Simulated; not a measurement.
# ZrPdO3: relaxing cell and atoms, part 2 of 2

Aim: in ZrPdO3, a structure type of another compound, with these elements put in, relax cell and atoms, then read levels, charges and fields where it ends.

DFT, r2SCAN, spin-orbit coupling, plane waves, PAW. Relaxing cell and atoms. The steps go on from the part before.

## (4) The output, continued

Output, continued:

```text
SCF iter   3: F=-12874.867556 eV  HF=-12874.867553 eV  |F-HF|=3.50e-6  |Δ(HF+E_count)|=   2.80e-6  Δρ=4.65e-5  dr2=2.35e-7  dr2_τ=1.54e-7  dr2_m=2.81e-10  ethr=7.09e-10  |M|=1.97e0 ∫|m|=2.19e0 μB  |m|>n=0.0e0 m-floor=0.0e0 τ_xc=1.7e-2  β_m=1.20  ⟨swp⟩=1.2  Hψ=2333  notcnv=0  κ⁻¹=8.1e-2(r=2)
SCF iter   4: F=-12874.867556 eV  HF=-12874.867556 eV  |F-HF|=5.70e-8  |Δ(HF+E_count)|=   3.47e-6  Δρ=1.12e-5  dr2=8.78e-8  dr2_τ=6.38e-9  dr2_m=4.12e-9  ethr=4.89e-10  |M|=1.97e0 ∫|m|=2.19e0 μB  |m|>n=0.0e0 m-floor=0.0e0 τ_xc=1.7e-2  β_m=1.20  ⟨swp⟩=2.1  Hψ=3715  notcnv=0  κ⁻¹=8.7e-3(r=3)
SCF iter   5: F=-12874.867556 eV  HF=-12874.867556 eV  |F-HF|=1.19e-7  |Δ(HF+E_count)|=   3.50e-8  Δρ=9.80e-6  dr2=4.88e-8  dr2_τ=5.69e-9  dr2_m=5.88e-10  ethr=1.83e-10  |M|=1.97e0 ∫|m|=2.19e0 μB  |m|>n=0.0e0 m-floor=0.0e0 τ_xc=1.7e-2  β_m=1.20  ⟨swp⟩=1.0  Hψ=2320  notcnv=0  κ⁻¹=7.8e-3(r=4)
SCF iter   6: F=-12874.867556 eV  HF=-12874.867556 eV  |F-HF|=1.72e-7  |Δ(HF+E_count)|=   2.92e-8  Δρ=9.43e-6  dr2=1.24e-8  dr2_τ=6.78e-9  dr2_m=5.76e-11  ethr=1.02e-10  |M|=1.97e0 ∫|m|=2.19e0 μB  |m|>n=0.0e0 m-floor=0.0e0 τ_xc=1.7e-2  β_m=1.20  ⟨swp⟩=1.0  Hψ=2320  notcnv=0  κ⁻¹=1.8e-3(r=5)
SCF iter   7: F=-12874.867556 eV  HF=-12874.867556 eV  |F-HF|=7.66e-8  |Δ(HF+E_count)|=   9.76e-8  Δρ=5.76e-6  dr2=7.36e-9  dr2_τ=2.48e-9  dr2_m=3.24e-10  ethr=2.57e-11  |M|=1.97e0 ∫|m|=2.19e0 μB  |m|>n=0.0e0 m-floor=0.0e0 τ_xc=1.7e-2  β_m=1.20  ⟨swp⟩=2.0  Hψ=3011  notcnv=0  κ⁻¹=1.7e-3(r=6)
SCF iter   8: F=-12874.867556 eV  HF=-12874.867556 eV  |F-HF|=8.37e-11  |Δ(HF+E_count)|=   7.98e-8  Δρ=1.36e-6  dr2=4.00e-10  dr2_τ=1.87e-11  dr2_m=2.15e-11  ethr=1.53e-11  |M|=1.97e0 ∫|m|=2.19e0 μB  |m|>n=0.0e0 m-floor=0.0e0 τ_xc=1.7e-2  β_m=1.20  ⟨swp⟩=2.0  Hψ=3549  notcnv=0  κ⁻¹=2.0e-4(r=7)
SCF iter   9: F=-12874.867556 eV  HF=-12874.867556 eV  |F-HF|=2.69e-10  |Δ(HF+E_count)|=  8.00e-11  Δρ=7.37e-7  dr2=8.14e-11  dr2_τ=2.14e-11  dr2_m=1.51e-11  ethr=1.00e-12  |M|=1.97e0 ∫|m|=2.19e0 μB  |m|>n=0.0e0 m-floor=0.0e0 τ_xc=1.7e-2  ⟨swp⟩=7.2  Hψ=11334  notcnv=0
SCF 10 converged in 9 iterations: F = -12874.867556 eV  dr2 = 8.14e-11
relax step  10: F+E_penalty+E_count = -12874.86755646 eV  Δ(F+E_penalty+E_count) = -1.160e-4 eV  max|allowed force component| = 3.198e-19 eV/Å  Δτ_max = 0.0000 Å  P = +0.020 GPa  Ω = 69.160 Å³  stress off target by 2.28e-2 GPa  SCF on the basis re-selected at this cell (its energy is not comparable with the rows above)  (9 SCF iters)
basis re-selected at this cell: Δ(F+E_penalty+E_count) = -1.160e-4 eV, ΔP = -0.002 GPa vs the last step (what re-selecting the basis moved, of the pressure what is left beyond the Pulay correction that the steps carried, after the strain that the cell walked since its last selection, with what the two solves' SCF thresholds leave and, on support functions, any second-order correction that the steps lacked; it is no measure of the basis error at this ecutwfc). This SCF's stress stands 2.28e-2 GPa from its target on what of the cell is left free (relax.cell.stress_tol is 5.00e-2 GPa) and its largest allowed force component is 3.20e-19 eV/Å (relax.f_tol is 1.00e-2 eV/Å): within both
SCF converged after 9 iterations
Stability not checked: this state was not tested for a lower state beside it, because the mixer in use, unlike msr1, does not test its closes by its own steps (another_mixer; see scf.mixing.algorithm and scf.lower_state_search)
Magnetization: |M| = 1.9675 μB,  M = (+1.9675, -0.0000, +0.0000) μB
Absolute magnetization: 2.1886 μB (∫|m|, with the PAW one-centre terms)
  site 0: m = (-0.0254, +0.0000, -0.0000) μB, |m| = 0.0254 μB  (R = 0.85 Å)
  site 1: m = (+1.0670, -0.0000, +0.0000) μB, |m| = 1.0670 μB  (R = 1.20 Å)
  site 2: m = (+0.3106, -0.0000, +0.0000) μB, |m| = 0.3106 μB  (R = 0.85 Å)
  site 3: m = (+0.3144, -0.0000, +0.0000) μB, |m| = 0.3144 μB  (R = 0.85 Å)
  site 4: m = (+0.3144, -0.0000, +0.0000) μB, |m| = 0.3144 μB  (R = 0.85 Å)
Free energy (F): -12874.867556 eV
Harris-Foulkes:  -12874.867556 eV  (|F-HF|=2.69e-10)
Internal energy: -12874.740508 eV  (E = F + TS)
E sigma→0 (E₀):  -12874.804032 eV
Entropy (-TS):   -0.127048 eV (-25.410 meV/atom)
Fermi energy:    8.935113 eV
--- Per-component energies (eV) ---
  E_band       = -464.846879
  E_kinetic    = 1371.473171
  E_local      = -3993.714343  (includes V_loc(G=0)·N_el)
  E_nonlocal   = 439.080169
  E_hartree    = 1480.450200
  E_xc         = -532.394753
  E_vxc        = -755.039675  (∫ρ·V_xc dr)
  E_paw        = -7209.193303  (= ΣΔE_a)
  E_vpaw       = -537.387831  (= ΣTr[D̂ρ^β])
  E_aug_tail   = 0.003137  (compensation charges beyond the density's cutoff)
  E_vtau       = 49.837766  (kinetic-family band-sum trace: ∫τ·v_τ [+ j·A + Jᵃ·Aᵃ] dr)
  E_ewald      = -4429.731286
  E_core_change = -0.713500  (= ΣΔE_core)
  E_smearing   = -0.127048  (= −TS)
  E_closure    = 0.000000  (closes the sum)
  Σ components = -12874.867556   (vs F -12874.867556, Δ=0.00e0)
--- Forces (eV/Å), atoms counted from 1 ---
  atom   1  Zr    -0.00000000     0.00000000     0.00000000
  atom   2  Pd    -0.00000000     0.00000000     0.00000000
  atom   3  O      0.00000000     0.00000000     0.00000000
  atom   4  O      0.00000000     0.00000000     0.00000000
  atom   5  O     -0.00000000     0.00000000    -0.00000000
  max |Σ_I F_I| component: 5.69e-19 eV/Å
--- Stress (GPa, compression-positive) ---
        0.013104       0.000000       0.000000
        0.000000       0.022753      -0.000000
        0.000000      -0.000000       0.022753
  P = ⅓ Tr σ = 0.0195 GPa (0.195 kbar)
--- Band table (eV; the first three rows and the last of 40) ---
  k-point 0: bands = ["-77.3600", "-76.2687", "-45.0299", "-44.6617", "-40.9630", "-40.5080", "-40.1423", "-39.8213", "-39.7272", "-39.6867", "-18.3840", "-18.3685", "-16.7004", "-16.6849", "-16.6693", "-16.6534", "-9.6007", "-9.2694", "-9.2649", "-8.9740", "-8.6057", "-8.6047", "6.0822", "6.1245", "6.1805", "6.6702", "6.7322", "6.7670", "6.7758", "6.7765", "6.9785", "7.0006", "7.0541", "7.0569", "7.0677", "7.1785", "7.6569", "7.7137", "7.7281", "7.7826", "7.8310", "7.8974", "7.9068", "7.9077", "8.1151", "8.1794", "8.2103", "8.2235", "8.2493", "8.2773", "10.7400", "10.9679", "13.2075", "13.2138", "13.2229", "13.2333", "13.3179", "13.3249"]
  k-point 1: bands = ["-77.3600", "-76.2687", "-45.0300", "-44.6617", "-40.9631", "-40.5081", "-40.1423", "-39.8217", "-39.7257", "-39.6854", "-18.4088", "-18.3951", "-16.7656", "-16.7454", "-16.6727", "-16.6720", "-9.5203", "-9.2614", "-9.0159", "-8.8896", "-8.6003", "-8.3607", "5.8294", "5.9721", "5.9908", "6.3087", "6.4194", "6.5050", "6.5240", "6.6383", "6.6407", "6.8535", "6.9063", "7.0549", "7.1903", "7.3431", "7.3575", "7.4050", "7.4924", "7.5140", "7.6535", "7.7495", "7.7524", "7.8046", "8.1411", "8.1436", "8.2224", "8.4415", "8.6836", "8.6918", "11.3092", "11.6095", "13.2085", "13.2424", "13.6900", "13.6900", "13.7690", "13.7701"]
  k-point 2: bands = ["-77.3600", "-76.2687", "-45.0301", "-44.6618", "-40.9634", "-40.5082", "-40.1424", "-39.8225", "-39.7227", "-39.6828", "-18.4624", "-18.4531", "-16.8899", "-16.8855", "-16.6695", "-16.6694", "-9.4686", "-9.2521", "-8.8297", "-8.5900", "-8.3737", "-7.7274", "4.9649", "5.1863", "5.7485", "5.7510", "5.8268", "5.9940", "6.1360", "6.1422", "6.4091", "6.4866", "6.5031", "6.6049", "6.8578", "6.8588", "7.0053", "7.2159", "7.6342", "7.6477", "7.8200", "7.9197", "8.0491", "8.0496", "8.0818", "8.0889", "8.3169", "8.8970", "9.1725", "9.1791", "12.5609", "12.9690", "13.1517", "13.2053", "14.5753", "14.5755", "14.7382", "14.7403"]
  k-point 39: bands = ["-77.3599", "-76.2686", "-45.0305", "-44.6623", "-40.9639", "-40.5090", "-40.1434", "-39.8224", "-39.7127", "-39.6715", "-18.6574", "-18.6517", "-17.0894", "-17.0893", "-17.0873", "-17.0872", "-8.0970", "-8.0004", "-7.9015", "-7.3934", "-7.3103", "-7.2529", "4.1847", "4.1863", "4.2977", "4.3037", "4.3042", "4.3630", "4.3663", "4.8046", "4.8099", "4.8130", "4.8528", "5.0539", "6.8099", "6.8625", "7.0081", "7.3359", "7.4553", "7.9665", "7.9764", "7.9796", "7.9888", "8.1017", "8.1741", "8.3165", "8.3254", "8.9164", "8.9171", "8.9284", "12.5918", "12.8202", "16.4914", "16.5096", "16.5472", "16.6781", "16.7256", "16.7642"]
--- Relaxed structure (8 steps of the walk, 8 accepted, 2 SCFs on fresh bases) ---
  F+E_penalty+E_count = -12874.86755646 eV   max|allowed force component| = 3.198e-19 eV/Å   (the final SCF, on the basis selected at the relaxed cell)
  cell:  # Å, volume = 69.1600 Å³
    - [4.102979952699784, 1.1772246785066979e-32, -3.6412113011071178e-34]
    - [1.1772246785066979e-32, 4.105612098566299, 2.6331089816616993e-34]
    - [-3.6412113011071178e-34, 1.0336827840855681e-33, 4.1056120985663]
  atoms:
    - { symbol: Zr, position: [1.403860792923291e-36, -3.942000414911417e-38, -8.138323437236472e-38] }
    - { symbol: Pd, position: [0.5, 0.49999999999999994, 0.5] }
    - { symbol: O, position: [0.5, 1.6721711437427379e-37, -8.138323437236769e-38] }
    - { symbol: O, position: [7.934865351304995e-37, 0.49999999999999994, -5.9002844919963904e-37] }
    - { symbol: O, position: [-2.0345808593091923e-38, 1.6721711437446623e-37, 0.5] }
--- Löwdin populations: 5 sites ---
  site symbol       q [e]
     0     Zr     10.6732
     1     Pd     16.8833
     2      O      6.7288
     3      O      6.7282
     4      O      6.7282
  spilling = 0.005382 (of n_electrons = 48.000000)
--- Bader charges: 5 sites ---
  site symbol  charge [e]  shift [e]  m_x [muB]  m_y [muB]  m_z [muB]
     0     Zr      2.7071     0.0019    -0.0514     0.0000     0.0000
     1     Pd      0.8065     0.0000     1.0604     0.0000     0.0000
     2      O     -1.1721     0.0006     0.3170     0.0000     0.0000
     3      O     -1.1708     0.0006     0.3208     0.0000     0.0000
     4      O     -1.1707     0.0006     0.3208     0.0000     0.0000
  estimated error of the sums over rays = 4.7e-4 e
```

Wall time 18 min (2 threads of Arm Neoverse N1, shared host); peak memory 0.99 GiB.

Relaxation path:

```tsv
step	energy from step 1 (eV/cell)	largest force component (eV/Å)	pressure (GPa)	volume (Å³)
1	0.0000	0.0000	95.31	50.56
2	-3.1535	0.0000	39.96	58.31
3	-4.1985	0.0000	9.48	65.54
4	-4.2872	0.0000	1.91	68.17
5	-4.2909	0.0000	-0.04	68.93
6	-4.2909	0.0000	0.00	68.92
7	-4.2909	0.0000	0.00	68.92
8	-4.3289	0.0000	0.59	68.92
9	-4.3291	0.0000	0.02	69.16
10	-4.3292	0.0000	0.02	69.16
```

Step 1 is the start. Steps 8, 10 repeat the geometry before on a plane-wave basis chosen anew for that cell, so the energy can jump there without any move; the table keeps such jumps.

| input's cell | before | after | change |
| --- | --- | --- | --- |
| a (Å) | 3.698 | 4.103 | +11.0 % |
| b (Å) | 3.698 | 4.106 | +11.0 % |
| c (Å) | 3.698 | 4.106 | +11.0 % |
| volume (Å³/atom) | 10.11 | 13.83 | +36.8 % |

## (5) Total and projected density of states

Counts of states in windows (eV from the Fermi level; Gaussian smearing of 0.1 eV), total and projected:

```tsv
from	to	total	O p	Pd d	Zr d
-6.0	-5.0	0.02	0.01	0.00	0.01
-5.0	-4.0	2.77	1.91	0.12	0.66
-4.0	-3.0	5.21	3.55	0.74	0.72
-3.0	-2.0	5.28	3.44	1.40	0.25
-2.0	-1.0	7.46	3.54	3.61	0.14
-1.0	0.0	5.08	2.05	2.91	0.05
0.0	1.0	2.17	0.98	1.14	0.02
1.0	2.0	0.01	0.00	0.00	0.00
2.0	3.0	0.11	0.01	0.00	0.00
3.0	4.0	0.29	0.02	0.00	0.01
```

## (6) Populations, charges, moments

By element, from the tables in the log (a charge is positive for electrons lost): Löwdin charges also hold the electrons that the projection spills.

```tsv
element	atoms	Bader charge (e)	Bader volume (Å³)	Löwdin charge (e)	Bader moment, size (μB)
Zr	1	+2.71	9.4	+1.33	0.05
Pd	1	+0.81	19.6	+1.12	1.06
O	3	-1.17	13.4	-0.73	0.32
```

Löwdin charges rest on a small set of atomic orbitals that misses 0.5 % of the electrons, so they need not add up to the cell's charge and can differ from Bader's even in sign.

The main site moments: Pd2 along (1.00, 0.00, 0.00), O3 along (1.00, 0.00, 0.00), O4 along (1.00, 0.00, 0.00), O5 along (1.00, 0.00, 0.00).

## (7) Maps of the fields

Maps in the plane spanned by a and c at height 0.000 along b (axes of the input's cell), one cell: a runs left to right (12 points from zero), c bottom to top (12 points), 90° apart. Inside the augmentation spheres the fields are the smooth ones. The spin map shows the x component.

Valence density. Values in e/Å³, 12 rows by 12 columns:
```
4.11 3.91 1.72 0.54 1.03 3.34 5.04 3.34 1.03 0.54 1.72 3.91
2.41 1.72 0.59 0.24 0.40 0.86 1.20 0.86 0.40 0.24 0.59 1.72
0.74 0.54 0.24 0.13 0.14 0.21 0.25 0.21 0.14 0.13 0.24 0.54
1.53 1.03 0.40 0.14 0.07 0.07 0.07 0.07 0.07 0.14 0.40 1.03
5.64 3.34 0.86 0.21 0.07 0.04 0.04 0.04 0.07 0.21 0.86 3.34
7.60 5.04 1.20 0.25 0.07 0.04 0.03 0.04 0.07 0.25 1.20 5.04
5.64 3.34 0.86 0.21 0.07 0.04 0.04 0.04 0.07 0.21 0.86 3.34
1.53 1.03 0.40 0.14 0.07 0.07 0.07 0.07 0.07 0.14 0.40 1.03
0.74 0.54 0.24 0.13 0.14 0.21 0.25 0.21 0.14 0.13 0.24 0.54
2.41 1.72 0.59 0.24 0.40 0.86 1.20 0.86 0.40 0.24 0.59 1.72
4.11 3.91 1.72 0.54 1.03 3.34 5.04 3.34 1.03 0.54 1.72 3.91
2.54 4.11 2.41 0.74 1.53 5.64 7.60 5.64 1.53 0.74 2.41 4.11
```

Spin density. Values in e/Å³, 12 rows by 12 columns:
```
-0.01 -0.01 -0.01  0.00  0.01  0.16  0.50  0.16  0.01  0.00 -0.01 -0.01
-0.01 -0.01 -0.01  0.00  0.01  0.05  0.10  0.05  0.01  0.00 -0.01 -0.01
-0.01  0.00  0.00  0.00  0.00  0.01  0.01  0.01  0.00  0.00  0.00  0.00
-0.01  0.01  0.01  0.00  0.00  0.00  0.00  0.00  0.00  0.00  0.01  0.01
 0.04  0.16  0.05  0.01  0.00  0.00  0.00  0.00  0.00  0.01  0.05  0.16
 0.49  0.51  0.10  0.01  0.00  0.00  0.00  0.00  0.00  0.01  0.10  0.51
 0.04  0.16  0.05  0.01  0.00  0.00  0.00  0.00  0.00  0.01  0.05  0.16
-0.01  0.01  0.01  0.00  0.00  0.00  0.00  0.00  0.00  0.00  0.01  0.01
-0.01  0.00  0.00  0.00  0.00  0.01  0.01  0.01  0.00  0.00  0.00  0.00
-0.01 -0.01 -0.01  0.00  0.01  0.05  0.10  0.05  0.01  0.00 -0.01 -0.01
-0.01 -0.01 -0.01  0.00  0.01  0.16  0.50  0.16  0.01  0.00 -0.01 -0.01
-0.01 -0.01 -0.01 -0.01 -0.01  0.04  0.48  0.04 -0.01 -0.01 -0.01 -0.01
```

Atoms within 0.2 Å of the plane, in fractions of a and c: Zr at (0.00, 1.00), O at (0.50, 1.00), O at (1.00, 0.50).

At the density minimum on some short contacts:

```tsv
contact	length (Å)	minimum at (fraction)	density (e/Å³)
Pd2–O4	2.902	0.53	0.117
```

```
fraction  Pd2–O4
     0.2    6.25
     0.3    1.23
     0.4   0.269
     0.5   0.119
     0.6   0.171
     0.7   0.512
     0.8    2.01
```

(Smooth valence density in e/Å³ at fractions of each contact.)

## (8) Outcome

This closing draws on all 2 parts.

| quantity | value |
| --- | --- |
| moves | 7 |
| energy gained | 858.2 meV/atom |
| largest move | 0.00 Å |
| space group (0.01 Å), before / after | Pm-3m / Pm-3m |
| cell | a = 4.103 Å, b = 4.106 Å, c = 4.106 Å, α = 90.00°, β = 90.00°, γ = 90.00° |
| volume | 13.83 Å³/atom (+36.8 %) |
| pressure at the end | 0.02 GPa |
| character | metal |
| density of states, mean within 0.25 eV of the Fermi level | 3.9 per eV per cell |
| Bader charges | Zr +2.71, Pd +0.81, O -1.17 e |
| net moment | 1.97 μB per cell |
| largest moment | 1.06 μB on Pd (Bader basin) |

The volume grew by 36.8 %, and the atoms end where they began within the cell; the energy fell by 858.2 meV per atom. With 8 symmetry operations imposed, the end may be a saddle point towards distortions that break them. Bands cross the Fermi level: a metal; within 0.25 eV of the Fermi level the density of states averages 3.9 per eV per cell, mostly Pd d (52 %) and O p (45 %). The largest spin moment is 1.06 μB on Pd, and the net moment 1.97 μB per cell. By Bader's partition Zr gives up most (+2.71 e) and O takes most (-1.17 e).

Caveats: one start, so the state may not be the lowest.
